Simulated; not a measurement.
# Na3Mn: the cost of one run

Method: DFT PBE, scalar-relativistic, plane waves, PAW.

## Step 1: Starting point

The structure is cubic, space group Fm-3m (No. 225). Conventional cell: a = 7.003 Å, b = 7.003 Å, c = 7.003 Å, α = 90.00°, β = 90.00°, γ = 90.00°. Na (site symmetry m-3m) has 8 Na at 3.03 Å as nearest neighbours. Na (site symmetry -43m) has 4 Na at 3.03 Å and 4 Mn at 3.03 Å as nearest neighbours. Around Mn (site symmetry m-3m) lie 8 Na at 3.03 Å.

Structure file:

```
Na Mn
1.0
     0.00000    3.50167    3.50167
     3.50167    0.00000    3.50167
     3.50167    3.50167    0.00000
Na Mn
3 1
Cartesian
  3.5017 3.5017 3.5017
  1.7508 1.7508 1.7508
  5.2525 5.2525 5.2525
  0.0000 0.0000 0.0000
```

This is candidate A: BiF3 (D0_3) type (Fm-3m, No. 225).

(A quick probe on a coarse mesh, which set the mesh and smearing, is not shown.)

## Step 3: A loose first relaxation (candidate A)

Input file input.yaml:

```yaml
crystal:
  lattice:
    - [0.0, 3.5016732682, 3.5016732682]
    - [3.5016732682, 0.0, 3.5016732682]
    - [3.5016732682, 3.5016732682, 0.0]
  atoms:
    - { symbol: Na, position: [0.5, 0.5, 0.5] }
    - { symbol: Na, position: [0.25, 0.25, 0.25] }
    - { symbol: Na, position: [0.75, 0.75, 0.75] }
    - { symbol: Mn, position: [0.0, 0.0, 0.0], spin: 4.6 }
basis:
  ecutwfc: 420
kpoints:
  mp_grid: { grid: [4, 4, 4] }
hamiltonian:
  xc: pbe
scf:
  occupations: { method: gaussian, width: 0.1 }
  lower_state_search: "off"
output:
  forces: true
  stress: true
  eigenvalues: true
  populations: true
magnetization:
  spin_polarized: true
relax:
  adjacent_minimum: "off"
  f_tol: 0.04
  max_steps: 70
  cell: { stress_tol: 0.4 }
```

Run with:

```console
$ dft run input.yaml --threads 1 --pin off --max-ram 2560MiB --backend cpu --events-out ev --progress --plain --runs-dir out
```

Q: Estimate wall time and peak memory on 1 thread of Intel Xeon Platinum 8375C at 2.90GHz (Ice Lake), shared host.

About 12 s, with a peak of 0.43 GiB.
